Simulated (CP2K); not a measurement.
# GeBrCl (SMILES [Cl][Ge][Br]) at PM3

Aim: the vertical ionisation energy of GeBrCl at PM3, from 2 runs. 

The results are computed with CP2K 2026.2.

3 further runs of the same task are left out: 3 set aside as unsound or not needed.

### 1 Starting point

The species is GeBrCl (3 atoms), meant as a singlet with charge 0. As SMILES, `[Cl][Ge][Br]`. The shape is that of a PBE0-D4/def2-TZVP optimisation.

Bond lengths: Cl1–Ge2 2.181 Å, Ge2–Br3 2.342 Å. Angles: Cl1–Ge2–Br3 100.5°.

### 2 The energy at PM3

molecule.xyz

```xyz
3

Cl     0.416900     1.650900     0.399000
Ge    -0.850800     0.093400    -0.452200
Br     0.423000    -1.809000     0.040000
```

molecule.inp

```
&GLOBAL
 PROJECT_NAME molecule
 RUN_TYPE ENERGY
 PRINT_LEVEL MEDIUM
&END GLOBAL
&FORCE_EVAL
 METHOD Quickstep
 &DFT
  ! Quickstep
  &QS
   METHOD PM3
   EPS_DEFAULT 1.0E-10
   &SE
    &COULOMB
     CUTOFF [angstrom] 50
     RC_RANGE [angstrom] 0
    &END COULOMB
    &EXCHANGE
     CUTOFF [angstrom] 50
     RC_RANGE [angstrom] 0
    &END EXCHANGE
   &END SE
  &END QS
  ! isolated system
  &POISSON
   PERIODIC NONE
   POISSON_SOLVER ANALYTIC
  &END POISSON
  ! SCF settings
  &SCF
   SCF_GUESS ATOMIC
   EPS_SCF 1.0E-06
   MAX_SCF 80
   ADDED_MOS 2
   &DIAGONALIZATION
    ALGORITHM STANDARD
   &END DIAGONALIZATION
   &MIXING
    METHOD DIRECT_P_MIXING
    ALPHA 0.4
   &END MIXING
  &END SCF
  &PRINT
   &MOMENTS
    PERIODIC F
    REFERENCE COM
    MAX_MOMENT 1
   &END MOMENTS
   &MO ON
    ENERGIES T
    OCCUPATION_NUMBERS T
    NDIGITS 6
    &EACH
     QS_SCF 0
    &END EACH
    ADD_LAST NUMERIC
   &END MO
   &HIRSHFELD OFF
   &END HIRSHFELD
  &END PRINT
 &END DFT
 &SUBSYS
  &CELL
   ABC 13.3 15.5 12.9
   PERIODIC NONE
  &END CELL
  &TOPOLOGY
   COORD_FILE_NAME molecule.xyz
   COORD_FILE_FORMAT XYZ
   &CENTER_COORDINATES
   &END CENTER_COORDINATES
  &END TOPOLOGY
 &END SUBSYS
&END FORCE_EVAL
```

The run is started by

```
$ OMP_NUM_THREADS=1 cp2k.psmp -i molecule.inp > molecule.out 2>&1
```

The log of the run:

```text
CP2K| version string:                                       CP2K version 2026.2
[...]
 GLOBAL| Method name                                                        CP2K
[...]
 GLOBAL| Run type                                                         ENERGY
[...]
                             - Atoms:                                          3
[...]
                             - Spherical basis functions:                     12
[...]
 Number of electrons:                                                         18
[...]
     1 P_Mix/Diag. 0.40E+00    0.0     0.84934367       -26.4293850086 -2.64E+01
[...]
    25 DIIS/Diag.  0.11E-06    0.0     0.00000020       -27.8525859346 -8.78E-13
  *** SCF run converged in    25 steps ***
  Core-core repulsion energy [eV]:                            480.13126059690518
  Core Hamiltonian energy [eV]:                             -1217.23898786175346
  Two-electron integral energy [eV]:                          -41.59936000122617
  Electronic energy [eV]:                                   -1238.03866786236676
  Total energy [eV]:                                         -757.90740726546142
  Atomic reference energy [eV]:                               758.04821395971612
  Heat of formation [kcal/mol]:                                 3.24707976517868
[...]
 SE_DIPOLE| Moment [Debye]          3.28440270      -1.73303786       1.60128297
 SE_DIPOLE| Derivative [a.u.]       0.00000000       0.00000000       0.00000000
 ENERGY| Total FORCE_EVAL ( QS ) energy [hartree]            -27.852585934649245
[...]
```

Wall time 0.22 s (1 thread of Arm Neoverse V2, shared host).

### 3 The doublet cation at the same level

molecule.xyz is that of step 2.

job.inp

```
&FORCE_EVAL
    METHOD QUICKSTEP
    &DFT
        CHARGE 1
        MULTIPLICITY 2
        UKS T
        # Quickstep
        &QS
            METHOD PM3
            EPS_DEFAULT 1.0E-10
            &SE
                &COULOMB
                    CUTOFF [angstrom] 50
                    RC_RANGE [angstrom] 0
                &END
                &EXCHANGE
                    CUTOFF [angstrom] 50
                    RC_RANGE [angstrom] 0
                &END
            &END
        &END
        &POISSON
            PERIODIC NONE
            POISSON_SOLVER ANALYTIC
        &END
        # self-consistent field
        &SCF
            SCF_GUESS ATOMIC
            EPS_SCF 1.0E-06
            MAX_SCF 40
            &OT
                MINIMIZER DIIS
                PRECONDITIONER FULL_ALL
            &END
            &OUTER_SCF
                EPS_SCF 1.0E-06
                MAX_SCF 8
            &END
        &END
        # extra output
        &PRINT
            &MOMENTS
                PERIODIC F
                REFERENCE COM
                MAX_MOMENT 1
            &END
            &MO_CUBES
                NLUMO 3
                NHOMO -1
                WRITE_CUBE F
            &END
            &HIRSHFELD OFF
            &END
        &END
    &END
    &SUBSYS
        &CELL
            ABC 13.3 15.5 12.9
            PERIODIC NONE
        &END
        &TOPOLOGY
            COORD_FILE_NAME molecule.xyz
            COORD_FILE_FORMAT XYZ
            &CENTER_COORDINATES
            &END
        &END
    &END
&END

&GLOBAL
    PROJECT job
    RUN_TYPE ENERGY
    PRINT_LEVEL MEDIUM
&END
```

The run is started by

```
$ OMP_NUM_THREADS=1 cp2k.psmp -i job.inp -o job.out
```

The log of the run:

```text
CP2K| version string:                                       CP2K version 2026.2
[...]
 GLOBAL| Method name                                                        CP2K
[...]
 GLOBAL| Run type                                                         ENERGY
[...]
                             - Atoms:                                          3
[...]
                             - Spherical basis functions:                     12
[...]
 Number of electrons:                                                          9
[...]
     1 OT DIIS     0.15E+00    0.0     0.10888364       -26.5319011771 -2.65E+01
[...]
    27 OT DIIS     0.15E+00    0.0     0.00000064       -27.5560231584 -4.64E-10
  *** SCF run converged in    27 steps ***
  Core-core repulsion energy [eV]:                            480.13126059690518
  Core Hamiltonian energy [eV]:                             -1189.63221162452783
  Two-electron integral energy [eV]:                          -80.67314539328181
  Electronic energy [eV]:                                   -1229.96878432116864
  Total energy [eV]:                                         -749.83752372426352
  Atomic reference energy [eV]:                               758.04821395971612
  Heat of formation [kcal/mol]:                               189.34302990917348
[...]
 SE_DIPOLE| Moment [Debye]          4.40733154      -3.08119664       2.06964819
 SE_DIPOLE| Derivative [a.u.]       0.00000000       0.00000000       0.00000000
 *** WARNING in qs_scf_post_se.F:140 :: Printing of MO cube files not ***
 *** implemented for Semi-Empirical method.                           ***
 ENERGY| Total FORCE_EVAL ( QS ) energy [hartree]            -27.556023158432573
[...]
```

Wall time 0.95 s (1 thread of Arm Neoverse V2, shared host).

### 4 Summary of results

At PM3:

```
                                          quantity           value
                      singlet GeBrCl: total energy    -27.85259 Eh
                     singlet GeBrCl: dipole moment          4.04 D
                       singlet GeBrCl: HOMO energy        -9.92 eV
                       singlet GeBrCl: LUMO energy        -3.89 eV
                     singlet GeBrCl: HOMO–LUMO gap         6.04 eV
                 singlet GeBrCl: heat of formation    3.2 kcal/mol
                      doublet cation: total energy    -27.55602 Eh
                 doublet cation: heat of formation  189.3 kcal/mol
vertical ionisation energy (to the doublet cation)        8.070 eV
```

What this shows: The vertical ionisation energy comes to 8.07 eV (779 kJ/mol).
